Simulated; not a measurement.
# Al2BBrClH3: the cost of one run

Program: the Python package of the program. Level of theory: PBE0+D3(BJ)/def2-SVP. These are calculated values, not measurements.

**1. The system**

Bond lengths: Al1–B2 2.041 Å, B2–Al3 2.073 Å, Al3–Cl4 2.175 Å, Al3–Br5 2.383 Å, Al1–H6 1.612 Å, Al1–H7 1.624 Å, B2–H8 1.152 Å. Angles: Al1–B2–Al3 120.0°, Al1–B2–H8 119.1°, Al3–B2–H8 120.8°, B2–Al1–H6 121.5°, B2–Al1–H7 120.5°, H6–Al1–H7 117.6°, B2–Al3–Cl4 120.3°, B2–Al3–Br5 120.1°, Cl4–Al3–Br5 119.4°.

al2bbrclh3.xyz, read by the script:

```xyz
8

Al    0.28660    1.44120    1.08920
B    -0.29680   -0.47510    0.69820
Al   -0.17460   -1.22300   -1.23100
Cl   -0.63550   -3.31040   -1.62980
Br    0.64300    0.15300   -2.99660
H     0.12310    2.08970    2.55630
H     0.79030    2.41120   -0.11140
H    -0.64390   -1.14370    1.56930
```

**2. The script**

Contents of al2bbrclh3.py:

```python
# -*- coding: utf-8 -*-
"""Vertical spin-state energies of Al2BBrClH3."""

import dft as az

BASIS_SET = "def2-SVP"
XC = "pbe0"
DISPERSION = "d3bj"


def main():
    mol = az.Crystal.molecule_from_extxyz("al2bbrclh3.xyz")

    model = mol.calculation().basis(gaussian=BASIS_SET).functional(XC, dispersion=DISPERSION)
    found = {}
    for unpaired in [0, 2, 4]:
        summary = model.spin("collinear", total=unpaired).run(threads=1).report
        s = unpaired / 2
        found[unpaired] = summary["free_energy_ev"]
        print(f"2S+1 = {unpaired + 1}: E = {found[unpaired]:.5f} eV, <S^2> = {abs(summary['mean_field']['state']['spin_squared']):.3f} (pure state {s * (s + 1):.2f})")
    lowest = min(found, key=found.get)
    for unpaired, e in found.items():
        print(f"multiplicity {unpaired + 1}: {96.485332 * (e - found[lowest]):.1f} kJ/mol above the lowest")


if __name__ == "__main__":
    main()
```

**3. Launch**

Command:

```console
$ python al2bbrclh3.py
```

**Question.** How long does this script take on 1 thread of Arm Neoverse V1, shared host, and how much memory does it need?

About 65 s, with a peak of 0.54 GiB.
